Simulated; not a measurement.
# A spherical jellium cluster from 31 to 33 electrons

Which level does each new electron take in a jellium sphere with rs = 2.34 bohr, and at which counts is the cluster hardest to charge further? Each count tries a few candidate levels and keeps the lowest. The background charge grows with the count, so each cluster is neutral; its cation and anion are computed too.

Method: non-relativistic spin-polarised Kohn-Sham, LDA (Slater exchange, Perdew-Wang correlation), spherically averaged shells; computed with a radial solver, version 2.

## (1) The system

| Property | Result |
| --- | --- |
| well | a jellium sphere with rs = 2.34 bohr |
| functional | LDA (Slater exchange, Perdew-Wang correlation) |
| levels | named by radial order: 1s, 1p, 1d, 2s, 1f and so on |
| units | hartree and bohr; summary energies in eV |
| configuration carried in | 1s2 1p6 1d10 2s2 1f(up 7, down 3) (N = 30, energy -0.947984) |

## (2) N = 31

Trying: add 1f down. Settings of this run:

```ini
kind = jellium
xc = PW
rs = 2.34  # bohr
electrons = 31
background = 31  # e
configuration = 1s2 1p6 1d10 2s2 1f(up 7, down 4)
```

Launch:

```
> python run_model.py task.json out
```

task.json names the series; the program runs every candidate in turn, and a move starts from the lowest state found so far. In the records, mag is the spin moment and err the last SCF error.

The program writes no log. Results of the run, from its result record (rounded, main fields):

```text
{
  "status": "converged",
  "energy_total [hartree]": -0.99343307,
  "energy_kinetic [hartree]": 5.317618,
  "energy_external [hartree]": -152.6363,
  "energy_hartree [hartree]": 74.41883,
  "energy_xc [hartree]": -6.533726,
  "energy_background [hartree]": 78.44011,
  "orbitals [level, occupation, hartree, mean radius in bohr]": [
    ["1s up", 1, -0.398715, 4.13626],
    ["1p up", 3, -0.323331, 5.15443],
    ["1d up", 5, -0.237294, 5.87494],
    ["2s up", 1, -0.216882, 5.09746],
    ["1f up", 7, -0.142276, 6.52722],
    ["1s down", 1, -0.393437, 4.05542],
    ["1p down", 3, -0.315151, 5.11241],
    ["1d down", 5, -0.227761, 5.86541],
    ["2s down", 1, -0.211061, 5.14724],
    ["1f down", 4, -0.132505, 6.54961]
  ],
  "r2_mean [bohr^2]": 36.79415,
  "mag [bohr magneton]": 3,
  "err": 7.9e-10,
  "spill_out [electrons]": 5.466655
}
```

Trying: add 2p up. Changed: configuration = 1s2 1p6 1d10 2s2 1f(up 7, down 3) 2p(up 1, down 0).

Result:

```text
{
  "status": "converged",
  "energy_total [hartree]": -0.975724009,
  "energy_kinetic [hartree]": 5.300553,
  "energy_external [hartree]": -152.492,
  "energy_hartree [hartree]": 74.28991,
  "energy_xc [hartree]": -6.514327,
  "energy_background [hartree]": 78.44011,
  "orbitals [level, occupation, hartree, mean radius in bohr]": [
    ["1s up", 1, -0.401953, 4.22184],
    ["1p up", 3, -0.32945, 5.18808],
    ["1d up", 5, -0.244482, 5.88452],
    ["2s up", 1, -0.219281, 5.08794],
    ["1f up", 7, -0.149737, 6.51924],
    ["2p up", 1, -0.117959, 6.30361],
    ["1s down", 1, -0.38953, 4.17458],
    ["1p down", 3, -0.315431, 5.16348],
    ["1d down", 5, -0.229677, 5.87893],
    ["2s down", 1, -0.206715, 5.12008],
    ["1f down", 3, -0.13481, 6.5427]
  ],
  "r2_mean [bohr^2]": 36.99606,
  "mag [bohr magneton]": 5,
  "err": 1.6e-09,
  "spill_out [electrons]": 5.631501
}
```

Trying: add 2p down. Changed: configuration = 1s2 1p6 1d10 2s2 1f(up 7, down 3) 2p(up 0, down 1).

Result:

```text
{
  "status": "converged",
  "energy_total [hartree]": -0.968805471,
  "energy_kinetic [hartree]": 5.300275,
  "energy_external [hartree]": -152.4822,
  "energy_hartree [hartree]": 74.2804,
  "energy_xc [hartree]": -6.507393,
  "energy_background [hartree]": 78.44011,
  "orbitals [level, occupation, hartree, mean radius in bohr]": [
    ["1s up", 1, -0.397731, 4.28033],
    ["1p up", 3, -0.327153, 5.2146],
    ["1d up", 5, -0.243018, 5.88893],
    ["2s up", 1, -0.214678, 5.0553],
    ["1f up", 7, -0.148393, 6.51191],
    ["1s down", 1, -0.394938, 4.11346],
    ["1p down", 3, -0.318697, 5.13317],
    ["1d down", 5, -0.231977, 5.87332],
    ["2s down", 1, -0.212006, 5.15707],
    ["1f down", 3, -0.136959, 6.55075],
    ["2p down", 1, -0.111488, 6.37519]
  ],
  "r2_mean [bohr^2]": 37.01237,
  "mag [bohr magneton]": 3,
  "err": 1e-09,
  "spill_out [electrons]": 5.631591
}
```

Trying: move 1f down to 2p up: the same state as a run above.

Trying: move 1f down to 2p down: the same state as a run above.

Trying: move 1f up to 1f down. Changed: configuration = 1s2 1p6 1d10 2s2 1f(up 6, down 5).

Result:

```text
{
  "status": "converged",
  "energy_total [hartree]": -0.986925825,
  "energy_kinetic [hartree]": 5.316098,
  "energy_external [hartree]": -152.6294,
  "energy_hartree [hartree]": 74.41252,
  "energy_xc [hartree]": -6.52623,
  "energy_background [hartree]": 78.44011,
  "orbitals [level, occupation, hartree, mean radius in bohr]": [
    ["1s up", 1, -0.39723, 4.10975],
    ["1p up", 3, -0.320911, 5.14076],
    ["1d up", 5, -0.234434, 5.87151],
    ["2s up", 1, -0.215252, 5.11279],
    ["1f up", 6, -0.139326, 6.53355],
    ["1s down", 1, -0.395471, 4.08286],
    ["1p down", 3, -0.318186, 5.12683],
    ["1d down", 5, -0.231262, 5.86839],
    ["2s down", 1, -0.213316, 5.12938],
    ["1f down", 5, -0.136076, 6.54102]
  ],
  "r2_mean [bohr^2]": 36.80249,
  "mag [bohr magneton]": 1,
  "err": 3.6e-10,
  "spill_out [electrons]": 5.470886
}
```

The cation, at the same background. Changed: electrons = 30, configuration = 1s2 1p6 1d10 2s2 1f(up 7, down 3).

Result:

```text
{
  "status": "converged",
  "energy_total [hartree]": -0.803938173,
  "energy_kinetic [hartree]": 5.233233,
  "energy_external [hartree]": -148.8809,
  "energy_hartree [hartree]": 70.7686,
  "energy_xc [hartree]": -6.364991,
  "energy_background [hartree]": 78.44011,
  "orbitals [level, occupation, hartree, mean radius in bohr]": [
    ["1s up", 1, -0.518708, 4.16257],
    ["1p up", 3, -0.444194, 5.14037],
    ["1d up", 5, -0.357641, 5.82304],
    ["2s up", 1, -0.33373, 4.98401],
    ["1f up", 7, -0.260826, 6.41999],
    ["1s down", 1, -0.511221, 4.05283],
    ["1p down", 3, -0.432778, 5.08419],
    ["1d down", 5, -0.344375, 5.80872],
    ["2s down", 1, -0.325743, 5.04986],
    ["1f down", 3, -0.247151, 6.44201]
  ],
  "r2_mean [bohr^2]": 35.59055,
  "mag [bohr magneton]": 4,
  "err": 1.4e-09,
  "spill_out [electrons]": 4.743733
}
```

The anion, at the same background. Changed: electrons = 32, configuration = 1s2 1p6 1d10 2s2 1f(up 7, down 5).

Result:

```text
{
  "status": "converged",
  "energy_total [hartree]": -1.07049363,
  "energy_kinetic [hartree]": 5.383365,
  "energy_external [hartree]": -156.2283,
  "energy_hartree [hartree]": 78.02573,
  "energy_xc [hartree]": -6.69141,
  "energy_background [hartree]": 78.44011,
  "orbitals [level, occupation, hartree, mean radius in bohr]": [
    ["1s up", 1, -0.284, 4.10758],
    ["1p up", 3, -0.207652, 5.16341],
    ["1d up", 5, -0.121976, 5.92524],
    ["2s up", 1, -0.104724, 5.21903],
    ["1f up", 7, -0.0287272, 6.65521],
    ["1s down", 1, -0.280692, 4.05484],
    ["1p down", 3, -0.202441, 5.13548],
    ["1d down", 5, -0.115884, 5.91989],
    ["2s down", 1, -0.100951, 5.25273],
    ["1f down", 5, -0.0225353, 6.67717]
  ],
  "r2_mean [bohr^2]": 38.16975,
  "mag [bohr magneton]": 2,
  "err": 2e-09,
  "spill_out [electrons]": 6.267363
}
```

| candidate | configuration | above the lowest (eV) |
| --- | --- | --- |
| add 1f down | 1s2 1p6 1d10 2s2 1f(up 7, down 4) | lowest |
| add 2p up | 1s2 1p6 1d10 2s2 1f(up 7, down 3) 2p(up 1, down 0) | 0.482 |
| add 2p down | 1s2 1p6 1d10 2s2 1f(up 7, down 3) 2p(up 0, down 1) | 0.670 |
| move 1f down to 2p up | 1s2 1p6 1d10 2s2 1f(up 7, down 3) 2p(up 1, down 0) | 0.482 |
| move 1f down to 2p down | 1s2 1p6 1d10 2s2 1f(up 7, down 3) 2p(up 0, down 1) | 0.670 |
| move 1f up to 1f down | 1s2 1p6 1d10 2s2 1f(up 6, down 5) | 0.177 |

The series goes on from 1s2 1p6 1d10 2s2 1f(up 7, down 4).

## (3) 32 electrons

Trying: add 1f down. Settings of this run:

```ini
kind = jellium
xc = PW
rs = 2.34  # bohr
electrons = 32
background = 32  # e
configuration = 1s2 1p6 1d10 2s2 1f(up 7, down 5)
```

The program writes no log. Results of the run, from its result record (rounded, main fields):

```text
{
  "status": "converged",
  "energy_total [hartree]": -1.04532654,
  "energy_kinetic [hartree]": 5.485243,
  "energy_external [hartree]": -161.0522,
  "energy_hartree [hartree]": 78.57478,
  "energy_xc [hartree]": -6.755653,
  "energy_background [hartree]": 82.70251,
  "orbitals [level, occupation, hartree, mean radius in bohr]": [
    ["1s up", 1, -0.399243, 4.12843],
    ["1p up", 3, -0.32365, 5.17592],
    ["1d up", 5, -0.238347, 5.90949],
    ["2s up", 1, -0.220165, 5.12903],
    ["1f up", 7, -0.144433, 6.56349],
    ["1s down", 1, -0.395838, 4.07471],
    ["1p down", 3, -0.318334, 5.14814],
    ["1d down", 5, -0.232153, 5.9034],
    ["2s down", 1, -0.216373, 5.16259],
    ["1f down", 5, -0.138089, 6.57792]
  ],
  "r2_mean [bohr^2]": 37.44469,
  "mag [bohr magneton]": 2,
  "err": 6.3e-10,
  "spill_out [electrons]": 5.551875
}
```

Trying: add 2p up. Changed: configuration = 1s2 1p6 1d10 2s2 1f(up 7, down 4) 2p(up 1, down 0).

Result:

```text
{
  "status": "converged",
  "energy_total [hartree]": -1.02535858,
  "energy_kinetic [hartree]": 5.470039,
  "energy_external [hartree]": -160.9133,
  "energy_hartree [hartree]": 78.44957,
  "energy_xc [hartree]": -6.734192,
  "energy_background [hartree]": 82.70251,
  "orbitals [level, occupation, hartree, mean radius in bohr]": [
    ["1s up", 1, -0.402071, 4.21694],
    ["1p up", 3, -0.329451, 5.21106],
    ["1d up", 5, -0.245246, 5.91974],
    ["2s up", 1, -0.222311, 5.11755],
    ["1f up", 7, -0.151621, 6.55609],
    ["2p up", 1, -0.121098, 6.28317],
    ["1s down", 1, -0.391651, 4.19953],
    ["1p down", 3, -0.318453, 5.20179],
    ["1d down", 5, -0.233955, 5.91815],
    ["2s down", 1, -0.211801, 5.13219],
    ["1f down", 4, -0.140313, 6.57199]
  ],
  "r2_mean [bohr^2]": 37.62946,
  "mag [bohr magneton]": 4,
  "err": 1.7e-09,
  "spill_out [electrons]": 5.71146
}
```

Trying: add 2p down. Changed: configuration = 1s2 1p6 1d10 2s2 1f(up 7, down 4) 2p(up 0, down 1).

Result:

```text
{
  "status": "converged",
  "energy_total [hartree]": -1.02031312,
  "energy_kinetic [hartree]": 5.469886,
  "energy_external [hartree]": -160.9064,
  "energy_hartree [hartree]": 78.44289,
  "energy_xc [hartree]": -6.729187,
  "energy_background [hartree]": 82.70251,
  "orbitals [level, occupation, hartree, mean radius in bohr]": [
    ["1s up", 1, -0.397599, 4.27869],
    ["1p up", 3, -0.327003, 5.23963],
    ["1d up", 5, -0.243681, 5.92518],
    ["2s up", 1, -0.217597, 5.08302],
    ["1f up", 7, -0.150206, 6.54959],
    ["1s down", 1, -0.396962, 4.13598],
    ["1p down", 3, -0.321578, 5.17029],
    ["1d down", 5, -0.236098, 5.91169],
    ["2s down", 1, -0.216967, 5.16978],
    ["1f down", 4, -0.142279, 6.57881],
    ["2p down", 1, -0.116358, 6.33361]
  ],
  "r2_mean [bohr^2]": 37.64021,
  "mag [bohr magneton]": 2,
  "err": 1.3e-09,
  "spill_out [electrons]": 5.711616
}
```

Trying: move 1f down to 2p up: the same state as a run above.

Trying: move 1f down to 2p down: the same state as a run above.

Trying: move 1f up to 1f down. Changed: configuration = 1s2 1p6 1d10 2s2 1f(up 6, down 6).

Result:

```text
{
  "status": "converged",
  "energy_total [hartree]": -1.04215611,
  "energy_kinetic [hartree]": 5.484527,
  "energy_external [hartree]": -161.049,
  "energy_hartree [hartree]": 78.57179,
  "energy_xc [hartree]": -6.752014,
  "energy_background [hartree]": 82.70251,
  "orbitals [level, occupation, hartree, mean radius in bohr]": [
    ["1s up", 1, -0.397667, 4.10179],
    ["1p up", 3, -0.321134, 5.16222],
    ["1d up", 5, -0.235399, 5.90633],
    ["2s up", 1, -0.218414, 5.14522],
    ["1f up", 6, -0.141405, 6.57017],
    ["1s down", 1, -0.397667, 4.10179],
    ["1p down", 3, -0.321134, 5.16222],
    ["1d down", 5, -0.235399, 5.90633],
    ["2s down", 1, -0.218414, 5.14522],
    ["1f down", 6, -0.141405, 6.57017]
  ],
  "r2_mean [bohr^2]": 37.44845,
  "mag [bohr magneton]": 0,
  "err": 6.8e-10,
  "spill_out [electrons]": 5.553883
}
```

Trying: move 1f up to 2p up. Changed: configuration = 1s2 1p6 1d10 2s2 1f(up 6, down 5) 2p(up 1, down 0).

Result:

```text
{
  "status": "converged",
  "energy_total [hartree]": -1.01726863,
  "energy_kinetic [hartree]": 5.468582,
  "energy_external [hartree]": -160.9048,
  "energy_hartree [hartree]": 78.44161,
  "energy_xc [hartree]": -6.725217,
  "energy_background [hartree]": 82.70251,
  "orbitals [level, occupation, hartree, mean radius in bohr]": [
    ["1s up", 1, -0.400616, 4.19046],
    ["1p up", 3, -0.327106, 5.19776],
    ["1d up", 5, -0.242486, 5.91672],
    ["2s up", 1, -0.220804, 5.13358],
    ["1f up", 6, -0.148783, 6.56248],
    ["2p up", 1, -0.119734, 6.29739],
    ["1s down", 1, -0.39388, 4.22667],
    ["1p down", 3, -0.321588, 5.21488],
    ["1d down", 5, -0.237498, 5.92035],
    ["2s down", 1, -0.214014, 5.11446],
    ["1f down", 5, -0.143904, 6.56352]
  ],
  "r2_mean [bohr^2]": 37.64008,
  "mag [bohr magneton]": 2,
  "err": 1.4e-09,
  "spill_out [electrons]": 5.715523
}
```

The cation, at the same background. Changed: electrons = 31, configuration = 1s2 1p6 1d10 2s2 1f(up 7, down 4).

Result:

```text
{
  "status": "converged",
  "energy_total [hartree]": -0.850489676,
  "energy_kinetic [hartree]": 5.40348,
  "energy_external [hartree]": -157.2043,
  "energy_hartree [hartree]": 74.83173,
  "energy_xc [hartree]": -6.583898,
  "energy_background [hartree]": 82.70251,
  "orbitals [level, occupation, hartree, mean radius in bohr]": [
    ["1s up", 1, -0.518313, 4.15511],
    ["1p up", 3, -0.443597, 5.16288],
    ["1d up", 5, -0.357816, 5.85902],
    ["2s up", 1, -0.336357, 5.01918],
    ["1f up", 7, -0.262187, 6.45954],
    ["1s down", 1, -0.512892, 4.07316],
    ["1p down", 3, -0.43527, 5.12118],
    ["1d down", 5, -0.348142, 5.84876],
    ["2s down", 1, -0.330517, 5.06917],
    ["1f down", 4, -0.252227, 6.47576]
  ],
  "r2_mean [bohr^2]": 36.26911,
  "mag [bohr magneton]": 3,
  "err": 1.9e-09,
  "spill_out [electrons]": 4.833877
}
```

The anion, at the same background. Changed: electrons = 33, configuration = 1s2 1p6 1d10 2s2 1f(up 7, down 6).

Result:

```text
{
  "status": "converged",
  "energy_total [hartree]": -1.12814297,
  "energy_kinetic [hartree]": 5.549206,
  "energy_external [hartree]": -164.7402,
  "energy_hartree [hartree]": 82.27693,
  "energy_xc [hartree]": -6.916594,
  "energy_background [hartree]": 82.70251,
  "orbitals [level, occupation, hartree, mean radius in bohr]": [
    ["1s up", 1, -0.285184, 4.09974],
    ["1p up", 3, -0.208631, 5.18417],
    ["1d up", 5, -0.123663, 5.95847],
    ["2s up", 1, -0.108437, 5.24599],
    ["1f up", 7, -0.0314383, 6.68673],
    ["1s down", 1, -0.28358, 4.07342],
    ["1p down", 3, -0.206084, 5.1703],
    ["1d down", 5, -0.120687, 5.9559],
    ["2s down", 1, -0.106589, 5.263],
    ["1f down", 6, -0.0284138, 6.69713]
  ],
  "r2_mean [bohr^2]": 38.77999,
  "mag [bohr magneton]": 1,
  "err": 2e-09,
  "spill_out [electrons]": 6.345905
}
```

| candidate | configuration | above the lowest (eV) |
| --- | --- | --- |
| add 1f down | 1s2 1p6 1d10 2s2 1f(up 7, down 5) | lowest |
| add 2p up | 1s2 1p6 1d10 2s2 1f(up 7, down 4) 2p(up 1, down 0) | 0.543 |
| add 2p down | 1s2 1p6 1d10 2s2 1f(up 7, down 4) 2p(up 0, down 1) | 0.681 |
| move 1f down to 2p up | 1s2 1p6 1d10 2s2 1f(up 7, down 4) 2p(up 1, down 0) | 0.543 |
| move 1f down to 2p down | 1s2 1p6 1d10 2s2 1f(up 7, down 4) 2p(up 0, down 1) | 0.681 |
| move 1f up to 1f down | 1s2 1p6 1d10 2s2 1f(up 6, down 6) | 0.0863 |
| move 1f up to 2p up | 1s2 1p6 1d10 2s2 1f(up 6, down 5) 2p(up 1, down 0) | 0.763 |

Kept: 1s2 1p6 1d10 2s2 1f(up 7, down 5).

[end of part 1 of 2]
